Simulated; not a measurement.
# SnSe2 (CdCl2 (3R octahedral) bulk): from bands to localised orbitals, part 2 of 4

Where do the localised orbitals of SnSe2 (CdCl2 (3R octahedral) bulk) sit, how far are they spread, and how do the settings change that? The runs, in order: PBE, anion s p, 6×6×6; PBE, anion s p, 4×4×4; PBE, anion s p, 8×8×8; PBE, anion p, 6×6×6; PBE, all s p, disentangled, 6×6×6; PBE, cation s and anion p, disentangled, 6×6×6; r2SCAN, anion s p, 6×6×6; r2SCAN, cation s and anion p, disentangled, 6×6×6; r2SCAN, anion p, 6×6×6; HSE06, anion s p, 6×6×6; HSE06, anion p, 6×6×6 (level, trial orbitals, Wannier mesh).

Plane waves, PAW; no spin-orbit coupling unless a run is so named. The steps go on from the part before.

## (5) PBE, anion p, 6×6×6

Contents of input.yaml:

```yaml
crystal:
  lattice:
    - [1.9122916108, 1.1040620762, 6.3350940812]
    - [-1.9122916108, 1.1040620762, 6.3350940812]
    - [0.0, -2.2081241525, 6.3350940812]
  atoms:
    - { symbol: Sn, position: [0.0, 0.0, 0.0] }
    - { symbol: Se, position: [0.2505568944, 0.2505568944, 0.2505568944] }
    - { symbol: Se, position: [0.7494431056, 0.7494431056, 0.7494431056] }
kpoints:
  mp_grid: { grid: [6, 6, 6] }
  band_path:
    path:
      - [[0.0, 0.0, 0.0], [0.5, 0.5, 0.5], [0.8130849857174, 0.1869150142826, 0.5]]
      - [[0.5, -0.1869150142826, 0.1869150142826], [0.5, -1.001959326844e-16, -1.001959326844e-16], [0.0, 0.0, 0.0], [0.3434575071413, -0.3434575071413, 1.919249945637e-17]]
      - [[0.6565424928587, -1.297128724473e-16, 0.3434575071413], [0.5, -7.374311373209e-17, 0.5], [0.0, 0.0, 0.0]]
    npoints: 10
hamiltonian:
  xc: pbe
scf:
  occupations: { method: fixed }
  n_extra_bands: 6
output:
  forces: false
  stress: false
  eigenvalues: true
  wannier:
    kmesh: [6, 6, 6]
    projections: [{ species: Se, l: p, shell: 4 }]
    minimise: true
    write_hr: true
    conv_tol: 1.0e-08
    max_iter: 3000
```

On the command line:

```sh
dft run input.yaml --threads 4 --pin off --max-ram 3686MiB --backend cpu --events-out ev --progress --plain --runs-dir out
```

What it wrote:

```text
Warning: RAYON_NUM_THREADS=4 ignored (pool sized by the plan → 4); use --threads N
basis.fft_grid_basis auto: the FFT boxes are laid along the combinations [[1, 0, -1], [0, 1, -1], [0, 0, 1]] of the cell's own vectors, 3.825, 3.825 and 6.709 Å long. The dense box has 27×27×45 points. Along the cell's own vectors, as sized, it would have 45×45×45, 2.78 times as many. Of the 12 symmetry operations that the crystal satisfies within crystal.symmetry.tolerance (time reversal apart; of a slab, those that keep its plane) the dense box along the cell's own vectors carries 12, and the one as laid loses 8 of those. basis.fft_grid_basis: typed keeps the cell's own vectors: state it where this run's energies or levels are differenced outside the engine with another run's, or held beside a run that keeps those vectors.
scf.n_extra_bands = 6 over 23 filled bands (N_el = 46.0): the run solves 29 bands
Engine: dft, aarch64-unknown-linux-gnu
Pseudopotentials: kind: paw
Pseudopotential: Sn, paw, valence charge 14, recommended cutoff 420 eV (normal), Sn.paw
Pseudopotential: Se, paw, valence charge 16, recommended cutoff 420 eV (normal), Se.paw
Functional definition: PBE
  parameter kappa = 0.804
  parameter beta = 0.06672455060314922
  exchange = pbe_x(kappa = kappa, mu = beta*pi^2/3)
  correlation = pbe_c(beta = beta)
Crystal: 3 atoms, lattice volume = 80.251 Å³
Basis set: ecut = 420 eV, 1545 PW (Γ), FFT grids on a1−a3, a2−a3, a3
Bands: 29, of which v1, the nominal top of the filled ones, is band 23 counted from 1 (22 counted from 0)
Symmetry: 12 space group operations
Space group: R-3m (ITA 166), of the structure as read, at distance tolerance 4.3e-5 Å
k-points: 32 of 216
Non-local potential: Sn, projectors of the file, l = 0: 2, l = 1: 2, l = 2: 2, l = 3: 2
Non-local potential: Se, projectors of the file, l = 0: 2, l = 1: 2, l = 2: 3, l = 3: 1
PAW form: soft (Blöchl's): semilocal exchange-correlation on the pseudo side does not see the compensation charge
PAW one-centre angular grid: Sn, 590 points (default); XC on 64 Gauss nodes
PAW one-centre angular grid: Se, 590 points (default); XC on 64 Gauss nodes
Initial density: superposition of atomic densities (neutral atoms: chi_scale 0, normalization atom), corrected by the library's trained network
Initial wavefunctions: pseudopotential atomic-orbital guess
Functional: x = pbe(κ = 0.804, μ = 0.2195149727645171), c = pbe(β = 0.06672455060314922)
SCF iter   1: F=—  HF=-16963.325332 eV  |F-HF|=—  |Δ(HF+E_count)|=         —  Δρ=1.46e-3  dr2=1.68e-3  ethr=1.77e-3  ⟨swp⟩=5.0  Hψ=3369  notcnv=0  defer=124
preconditioner: auto → Resta (q_TF=auto, 2.487 Å⁻¹)  ε∞=2.6  [insulator: Δε(μ)=0.321 eV  Ē_g=16.711 eV  n_scr=22 (ndim 8)  ℏωp=21.1 eV  f_vac=0.094  ε∞_Penn≈2.6]
SCF iter   2: F=—  HF=-16963.324445 eV  |F-HF|=—  |Δ(HF+E_count)|=   8.87e-4  Δρ=7.01e-4  dr2=3.36e-4  ethr=3.65e-6  ⟨swp⟩=2.1  Hψ=1987  notcnv=0  defer=128
SCF iter   3: F=—  HF=-16963.324523 eV  |F-HF|=—  |Δ(HF+E_count)|=   7.73e-5  Δρ=3.37e-4  dr2=6.33e-5  ethr=7.30e-7  ⟨swp⟩=2.1  Hψ=1678  notcnv=0  defer=128
SCF iter   4: F=—  HF=-16963.324554 eV  |F-HF|=—  |Δ(HF+E_count)|=   3.16e-5  Δρ=8.72e-5  dr2=6.24e-6  ethr=1.38e-7  ⟨swp⟩=2.0  Hψ=1072  notcnv=0  defer=56
SCF iter   5: F=—  HF=-16963.324558 eV  |F-HF|=—  |Δ(HF+E_count)|=   3.67e-6  Δρ=1.89e-5  dr2=5.98e-7  ethr=1.36e-8  ⟨swp⟩=2.0  Hψ=1133  notcnv=0  defer=58
SCF iter   6: F=-16963.324558 eV  HF=-16963.324558 eV  |F-HF|=1.24e-7  |Δ(HF+E_count)|=   5.11e-7  Δρ=8.21e-6  dr2=7.36e-8  ethr=2.17e-10  ⟨swp⟩=8.8  Hψ=4573  notcnv=0
SCF 1 converged in 6 iterations: F = -16963.324558 eV  dr2 = 7.36e-8
NSCF: frozen V_eff on 73 k-points
NSCF: frozen V_eff on 35 k-points
the Wannier pass solved 35 of the 216 points of its mesh, and has the states at the others by symmetry: states obtained by the crystal's operations at points that were solved too leave a residual of 3.10e-13 eV (read by the count's bands and the next), within 8.33e-6 eV
NSCF: frozen V_eff on 35 k-points
the Wannier pass solved 35 of the 216 points of its mesh, and has the states at the others by symmetry: states obtained by the crystal's operations at points that were solved too leave a residual of 2.60e-13 eV (read by the count's bands and the next), within 8.33e-6 eV
SCF converged after 6 iterations
Free energy (F): -16963.324558 eV
Harris-Foulkes:  -16963.324558 eV  (|F-HF|=1.24e-7)
Internal energy: -16963.324558 eV  (E = F + TS)
E sigma→0 (E₀):  -16963.324558 eV
Fermi energy:    7.578824 eV
--- Per-component energies (eV) ---
  E_band       = -880.374840
  E_kinetic    = 425.078404
  E_local      = -6238.724877  (includes V_loc(G=0)·N_el)
  E_nonlocal   = -1222.449221
  E_hartree    = 3186.004515
  E_xc         = -589.782984
  E_vxc        = -291.267986  (∫ρ·V_xc dr)
  E_paw        = -7963.854123  (= ΣΔE_a)
  E_vpaw       = 74.981060  (= ΣTr[D̂ρ^β])
  E_aug_tail   = -0.001212  (compensation charges beyond the density's cutoff)
  E_ewald      = -4559.595061
  E_smearing   = -0.000000  (= −TS)
  E_closure    = -0.000000  (closes the sum)
  Σ components = -16963.324558   (vs F -16963.324558, Δ=0.00e0)
--- Band table (eV; the first three rows and the last of 32) ---
  k-point 0: bands = ["-39.1924", "-39.1924", "-39.1924", "-39.1924", "-39.1625", "-39.1625", "-39.1620", "-39.1620", "-39.1509", "-39.1507", "-13.6688", "-13.6688", "-13.6341", "-13.6219", "-13.6219", "-6.1849", "-4.5979", "1.5173", "7.0216", "7.0216", "7.2932", "7.2932", "7.3354", "8.5836", "10.5972", "12.0584", "12.0584", "15.6031", "16.1123"]
  k-point 1: bands = ["-39.1924", "-39.1924", "-39.1923", "-39.1923", "-39.1625", "-39.1625", "-39.1621", "-39.1621", "-39.1508", "-39.1506", "-13.6802", "-13.6598", "-13.6300", "-13.6249", "-13.6206", "-5.9155", "-4.4381", "1.5552", "5.1201", "6.0230", "6.3399", "7.2641", "7.3452", "9.7532", "11.3425", "12.4183", "12.6929", "14.8870", "16.3997"]
  k-point 2: bands = ["-39.1924", "-39.1924", "-39.1920", "-39.1920", "-39.1625", "-39.1624", "-39.1623", "-39.1622", "-39.1506", "-39.1505", "-13.7069", "-13.6493", "-13.6400", "-13.6103", "-13.6087", "-5.1964", "-4.1575", "1.0871", "3.6650", "4.8110", "5.5590", "6.7503", "7.0925", "9.0878", "11.8193", "13.4909", "13.5246", "14.2692", "16.1866"]
  k-point 31: bands = ["-39.1924", "-39.1924", "-39.1924", "-39.1924", "-39.1623", "-39.1623", "-39.1622", "-39.1622", "-39.1508", "-39.1508", "-13.6688", "-13.6688", "-13.6340", "-13.6219", "-13.6219", "-6.0371", "-4.8773", "2.2495", "5.5672", "6.8943", "6.8943", "7.4215", "7.4215", "9.9797", "10.5958", "12.1346", "12.1346", "15.5353", "16.4295"]
Wannier search: line search 1 of at most 3000: gauge-dependent spread (as the search counts it) 1.3993984 Å², largest recent change 1.5e-1 Å² and fall left 4.3e-3 Å² against conv_tol 1.0e-8 Å², 0 stops escaped
```

Run time: 5.1 s. Hardware: 4 threads of Arm Neoverse V2, shared host; peak memory 0.48 GiB.

wannier.win, as written (k points left out):

```
! dft wannier90 interface
! projections by site (counted from 0) and shell: 1 4P, 2 4P
! states of the run's bands (counted from 1): 19-24
! their least projectability: 0.2517
num_bands = 6
num_wann  = 6
num_iter  = 2000
conv_tol = 1e-8
conv_window = 5
guiding_centres = true
write_hr = true

begin unit_cell_cart
Ang
  1.912291610773058  1.1040620762322215  6.335094081202905
  -1.912291610773058  1.1040620762322215  6.335094081202905
  0.0  -2.208124152514443  6.335094081194191
end unit_cell_cart

begin atoms_frac
Sn  0.0  0.0  0.0
Se  0.2505568944  0.2505568944  0.2505568944
Se  0.7494431056  0.7494431056  0.7494431056
end atoms_frac

mp_grid = 6 6 6
```

wannier.win names the bands that the functions span: 19-24 (counted from 1; 23 are filled).

The head of wannier.spreads.toml:

```toml
omega_i_ang2 = 20.57903801135413
omega_d_ang2 = 0.013260334093469484
omega_od_ang2 = 0.8114105979610949
omega_total_ang2 = 21.403708943408695
least_projectability = 0.2517496264327681
b_vectors_match_mmn = true
n_iter = 22
converged = true
rejected_fitted_steps = 0
```

The functions (centres in Å, on-site energies from the top of the filled bands):

```csv
n,x,y,z,spread (Å²),on-site (eV),nearest atoms,distance (Å)
1,0.298,0.172,5.110,3.567,-1.356,Se2,0.49
2,-0.298,0.172,5.110,3.567,-1.356,Se2,0.49
3,0.000,-0.344,5.110,3.567,-1.356,Se2,0.49
4,-0.298,-0.172,13.895,3.567,-1.356,Se3,0.49
5,0.298,-0.172,13.895,3.567,-1.356,Se3,0.49
6,0.000,0.344,13.895,3.567,-1.356,Se3,0.49
```

The largest hoppings ⟨m, 0|H|n, R⟩, one of each Hermitian pair (signs follow the phases of the functions):

```csv
m,n,R,distance (Å),t (eV)
6,3,1 1 -1,4.46,-1.257
5,2,1 -1 1,4.46,-1.257
1,4,1 -1 -1,4.46,-1.257
5,2,0 0 1,3.14,0.442
4,1,0 1 0,3.14,0.442
6,3,1 0 0,3.14,0.442
5,2,1 0 0,3.14,0.442
6,3,0 1 0,3.14,0.442
4,1,0 0 1,3.14,0.442
6,5,0 1 -1,3.23,0.440
6,4,1 0 -1,3.23,-0.440
5,4,1 -1 0,3.23,-0.440
1,2,1 -1 0,3.23,-0.440
2,3,0 1 -1,3.23,0.440
```

Interpolated bands at the corners of the path, eV from the top of the filled bands:

```csv
point,e1,e2,e3,e4,e5,e6
Γ,-0.56,-0.56,-0.29,-0.29,-0.24,1.00
T,-2.01,-0.68,-0.68,-0.16,-0.16,2.40
H_2,-4.06,-3.72,-3.22,-1.01,-0.89,1.74
H_0,-4.06,-3.72,-3.22,-1.01,-0.89,1.74
L,-4.43,-2.63,-2.32,-1.42,-0.63,1.12
Γ,-0.56,-0.56,-0.29,-0.29,-0.24,1.00
S_0,-3.91,-3.87,-3.27,-1.05,-0.90,1.79
S_2,-3.91,-3.87,-3.27,-1.05,-0.90,1.79
F,-4.72,-2.46,-2.22,-0.30,-0.24,0.31
Γ,-0.56,-0.56,-0.29,-0.29,-0.24,1.00
```

Along the path each interpolated band stays within 0.02, 0.03, 0.03, 0.03, 0.02, 0.09 eV of the nearest computed level, from the lowest band up.

The least projectability is 0.25: some state is hardly reached by the trial orbitals.

## (6) PBE, all s p, disentangled, 6×6×6

Changes to input.yaml since step 5:

```diff
@@ -21,3 +21,3 @@
   occupations: { method: fixed }
-  n_extra_bands: 6
+  n_extra_bands: 12
 output:
@@ -28,3 +28,7 @@
     kmesh: [6, 6, 6]
-    projections: [{ species: Se, l: p, shell: 4 }]
+    projections:
+      - { species: Se, l: s, shell: 4 }
+      - { species: Se, l: p, shell: 4 }
+      - { species: Sn, l: s, shell: 5 }
+      - { species: Sn, l: p, shell: 5 }
     minimise: true
@@ -33 +37,6 @@
     max_iter: 3000
+    disentanglement: { window: [-18.42, 23.89], frozen_window: [-0.42, 9.39] }
+  write_density: true
+  write_potential: true
+  elf: true
+  volumetric_format: npy
```

On the command line:

```sh
dft run input.yaml --threads 4 --pin off --max-ram 3686MiB --backend cpu --events-out ev --progress --plain --runs-dir out
```

What it wrote:

```text
Warning: RAYON_NUM_THREADS=4 ignored (pool sized by the plan → 4); use --threads N
basis.fft_grid_basis auto: the FFT boxes are laid along the combinations [[1, -1, 0], [0, 1, 0], [0, -1, 1]] of the cell's own vectors, 3.825, 6.709 and 3.825 Å long. The dense box has 27×45×27 points. Along the cell's own vectors, as sized, it would have 45×45×45, 2.78 times as many. Of the 12 symmetry operations that the crystal satisfies within crystal.symmetry.tolerance (time reversal apart; of a slab, those that keep its plane) the dense box along the cell's own vectors carries 12, and the one as laid loses 8 of those. basis.fft_grid_basis: typed keeps the cell's own vectors: state it where this run's energies or levels are differenced outside the engine with another run's, or held beside a run that keeps those vectors. Those combinations have planes normal to reciprocal vector 3, as the cell's own vectors have. Each planar average written beside output.write_density, output.write_potential has a row for each plane of the box: 27. The volumetric files lie along those combinations, not along the cell's own vectors: a cube or XSF file states them, and fields.json those of NumPy files.
scf.n_extra_bands = 12 over 23 filled bands (N_el = 46.0): the run solves 35 bands
[... 9 set-up lines as earlier in the session ...]
Crystal: 3 atoms, lattice volume = 80.251 Å³
Basis set: ecut = 420 eV, 1545 PW (Γ), FFT grids on a1−a2, a2, −a2+a3
Bands: 35, of which v1, the nominal top of the filled ones, is band 23 counted from 1 (22 counted from 0)
[... 2 set-up lines as earlier in the session ...]
k-points: 32 of 216
[... 8 set-up lines as earlier in the session ...]
SCF iter   1: F=—  HF=-16963.325337 eV  |F-HF|=—  |Δ(HF+E_count)|=         —  Δρ=1.48e-3  dr2=1.76e-3  ethr=1.77e-3  ⟨swp⟩=5.0  Hψ=3935  notcnv=0  defer=318
preconditioner: auto → Resta (q_TF=auto, 2.487 Å⁻¹)  ε∞=2.1  [insulator: Δε(μ)=0.321 eV  Ē_g=19.812 eV  n_scr=22 (ndim 8)  ℏωp=21.1 eV  f_vac=0.094  ε∞_Penn≈2.1]
SCF iter   2: F=—  HF=-16963.324458 eV  |F-HF|=—  |Δ(HF+E_count)|=   8.79e-4  Δρ=6.82e-4  dr2=3.54e-4  ethr=3.83e-6  ⟨swp⟩=2.0  Hψ=2163  notcnv=0  defer=320
SCF iter   3: F=—  HF=-16963.324505 eV  |F-HF|=—  |Δ(HF+E_count)|=   4.76e-5  Δρ=3.68e-4  dr2=7.16e-5  ethr=7.70e-7  ⟨swp⟩=2.9  Hψ=1712  notcnv=0  defer=320
SCF iter   4: F=—  HF=-16963.324556 eV  |F-HF|=—  |Δ(HF+E_count)|=   5.04e-5  Δρ=7.61e-5  dr2=4.86e-6  ethr=1.56e-7  ⟨swp⟩=2.0  Hψ=1108  notcnv=0  defer=248
SCF iter   5: F=—  HF=-16963.324558 eV  |F-HF|=—  |Δ(HF+E_count)|=   2.54e-6  Δρ=1.34e-5  dr2=3.28e-7  ethr=1.06e-8  ⟨swp⟩=2.0  Hψ=1171  notcnv=0  defer=251
SCF iter   6: F=-16963.324559 eV  HF=-16963.324558 eV  |F-HF|=4.08e-8  |Δ(HF+E_count)|=   1.82e-7  Δρ=5.68e-6  dr2=2.93e-8  ethr=2.17e-10  ⟨swp⟩=11.0  Hψ=6204  notcnv=0
SCF 1 converged in 6 iterations: F = -16963.324559 eV  dr2 = 2.93e-8
NSCF: frozen V_eff on 73 k-points
NSCF: frozen V_eff on 35 k-points
the Wannier pass solved 35 of the 216 points of its mesh, and has the states at the others by symmetry: states obtained by the crystal's operations at points that were solved too leave a residual of 2.57e-13 eV (read by the count's bands and the next), within 8.33e-6 eV
NSCF: frozen V_eff on 35 k-points
the Wannier pass solved 35 of the 216 points of its mesh, and has the states at the others by symmetry: states obtained by the crystal's operations at points that were solved too leave a residual of 3.62e-13 eV (read by the count's bands and the next), within 8.33e-6 eV
SCF converged after 6 iterations
Free energy (F): -16963.324559 eV
Harris-Foulkes:  -16963.324558 eV  (|F-HF|=4.08e-8)
Internal energy: -16963.324559 eV  (E = F + TS)
E sigma→0 (E₀):  -16963.324559 eV
Fermi energy:    7.578849 eV
--- Per-component energies (eV) ---
  E_band       = -880.372747
  E_kinetic    = 425.078575
  E_local      = -6238.723446  (includes V_loc(G=0)·N_el)
  E_nonlocal   = -1222.449901
  E_hartree    = 3186.003046
  E_xc         = -589.783011
  E_vxc        = -291.268030  (∫ρ·V_xc dr)
  E_paw        = -7963.853549  (= ΣΔE_a)
  E_vpaw       = 74.981292  (= ΣTr[D̂ρ^β])
  E_aug_tail   = -0.001212  (compensation charges beyond the density's cutoff)
  E_ewald      = -4559.595061
  E_smearing   = -0.000000  (= −TS)
  E_closure    = -0.000000  (closes the sum)
  Σ components = -16963.324559   (vs F -16963.324559, Δ=0.00e0)
--- Band table (eV; the first three rows and the last of 32) ---
  k-point 0: bands = ["-39.1924", "-39.1924", "-39.1924", "-39.1924", "-39.1625", "-39.1625", "-39.1620", "-39.1620", "-39.1509", "-39.1507", "-13.6687", "-13.6687", "-13.6340", "-13.6218", "-13.6218", "-6.1849", "-4.5978", "1.5173", "7.0217", "7.0217", "7.2932", "7.2932", "7.3354", "8.5837", "10.5972", "12.0585", "12.0585", "15.6033", "16.1123", "16.1123", "16.7152", "18.1947", "19.4893", "19.4893", "19.6744"]
  k-point 1: bands = ["-39.1924", "-39.1924", "-39.1923", "-39.1922", "-39.1625", "-39.1625", "-39.1621", "-39.1621", "-39.1508", "-39.1506", "-13.6801", "-13.6597", "-13.6299", "-13.6248", "-13.6205", "-5.9155", "-4.4380", "1.5553", "5.1202", "6.0230", "6.3399", "7.2641", "7.3452", "9.7532", "11.3425", "12.4184", "12.6929", "14.8870", "16.3998", "16.6708", "16.7561", "17.5289", "18.8620", "19.2564", "20.7070"]
  k-point 2: bands = ["-39.1924", "-39.1924", "-39.1920", "-39.1920", "-39.1625", "-39.1624", "-39.1623", "-39.1622", "-39.1506", "-39.1505", "-13.7067", "-13.6492", "-13.6399", "-13.6101", "-13.6086", "-5.1964", "-4.1575", "1.0872", "3.6650", "4.8110", "5.5590", "6.7503", "7.0926", "9.0879", "11.8194", "13.4910", "13.5247", "14.2693", "16.1868", "17.2592", "18.0584", "18.1918", "19.0369", "20.1035", "20.8994"]
  k-point 31: bands = ["-39.1924", "-39.1924", "-39.1924", "-39.1924", "-39.1623", "-39.1623", "-39.1622", "-39.1622", "-39.1508", "-39.1508", "-13.6687", "-13.6687", "-13.6339", "-13.6218", "-13.6218", "-6.0371", "-4.8772", "2.2496", "5.5672", "6.8944", "6.8944", "7.4216", "7.4216", "9.9798", "10.5959", "12.1347", "12.1347", "15.5353", "16.4295", "16.4295", "16.5041", "17.9819", "18.1679", "18.7832", "18.7832"]
Wannier search: line search 1 of at most 3000: gauge-dependent spread (as the search counts it) 7.1484516 Å², largest recent change 1.8e0 Å² and fall left 4.1e-3 Å² against conv_tol 1.0e-8 Å², 0 stops escaped
```

It took 9.8 s on 4 threads of Arm Neoverse V2, shared host; peak memory 0.61 GiB.

The windows are typed on the program's own energy scale, on which the last band filled by count tops at 7.58 eV.

The head of wannier.spreads.toml:

```toml
omega_i_ang2 = 14.70971486238301
omega_d_ang2 = 0.015605050575383977
omega_od_ang2 = 3.22716879696005
omega_total_ang2 = 17.952488709918445
least_projectability = 0.8464450339832676
b_vectors_match_mmn = true
n_iter = 52
converged = true
rejected_fitted_steps = 1
dis_converged = true
dis_n_iter = 256
dis_n_moved = 0
dis_level_miss = 0.0037147780733755593
```

The functions (centres in Å, on-site energies from the top of the filled bands):

```csv
n,x,y,z,spread (Å²),on-site (eV),nearest atoms,distance (Å)
1,0.000,0.000,5.278,1.262,-3.468,Se2,0.52
2,0.000,0.000,13.727,1.256,-3.515,Se3,0.52
3,0.484,-0.279,4.558,1.312,-2.843,Se2,0.59
4,-0.484,-0.279,4.558,1.312,-2.843,Se2,0.59
5,0.000,0.559,4.558,1.312,-2.843,Se2,0.59
6,-0.484,0.279,14.448,1.315,-2.830,Se3,0.59
7,0.484,0.279,14.448,1.315,-2.830,Se3,0.59
8,0.000,-0.558,14.448,1.315,-2.830,Se3,0.59
9,-0.515,-0.298,-0.208,1.892,0.475,Sn1,0.63
10,0.000,0.000,0.623,1.875,0.513,Sn1,0.62
11,0.515,-0.297,-0.208,1.892,0.475,Sn1,0.63
12,0.000,0.595,-0.208,1.892,0.475,Sn1,0.63
```

The largest hoppings ⟨m, 0|H|n, R⟩, one of each Hermitian pair (signs follow the phases of the functions):

```csv
m,n,R,distance (Å),t (eV)
1,3,0 0 0,0.91,2.914
1,5,0 0 0,0.91,-2.914
1,4,0 0 0,0.91,2.914
2,7,0 0 0,0.91,-2.907
2,8,0 0 0,0.91,2.907
2,6,0 0 0,0.91,-2.907
7,8,0 0 0,0.97,2.589
6,7,0 0 0,0.97,-2.589
6,8,0 0 0,0.97,2.589
3,5,0 0 0,0.97,2.585
3,4,0 0 0,0.97,-2.585
4,5,0 0 0,0.97,2.585
1,11,0 1 0,1.82,-2.395
1,12,0 0 1,1.82,-2.395
```

Interpolated bands at the corners of the path, eV from the top of the filled bands (the lowest 4 left out):

```csv
point,e5,e6,e7,e8,e9,e10,e11,e12
Γ,-0.56,-0.29,-0.29,-0.24,1.00,3.71,4.73,4.73
T,-0.68,-0.68,-0.16,-0.16,2.50,3.54,4.63,4.63
H_2,-3.71,-3.21,-1.01,-0.89,1.76,5.50,6.27,6.77
H_0,-3.71,-3.21,-1.01,-0.89,1.76,5.50,6.27,6.77
L,-2.63,-2.32,-1.42,-0.63,1.12,4.80,6.22,6.97
Γ,-0.56,-0.29,-0.29,-0.24,1.00,3.71,4.73,4.73
S_0,-3.87,-3.26,-1.05,-0.90,1.80,5.76,6.02,6.82
S_2,-3.87,-3.26,-1.05,-0.90,1.80,5.76,6.02,6.82
F,-2.46,-2.22,-0.30,-0.24,0.31,4.77,5.85,6.32
Γ,-0.56,-0.29,-0.29,-0.24,1.00,3.71,4.73,4.73
```

Along the path each interpolated band stays within 0.19, 0.15, 0.00, 0.01, 0.01, 0.01, 0.01, 0.02, 0.10, 0.87, 0.63, 0.74 eV of the nearest computed level, from the lowest band up; bands outside the frozen window needn't match, and between the mesh's points a coarse mesh lets the others stray too.

(Continued in part 3 of 4.)
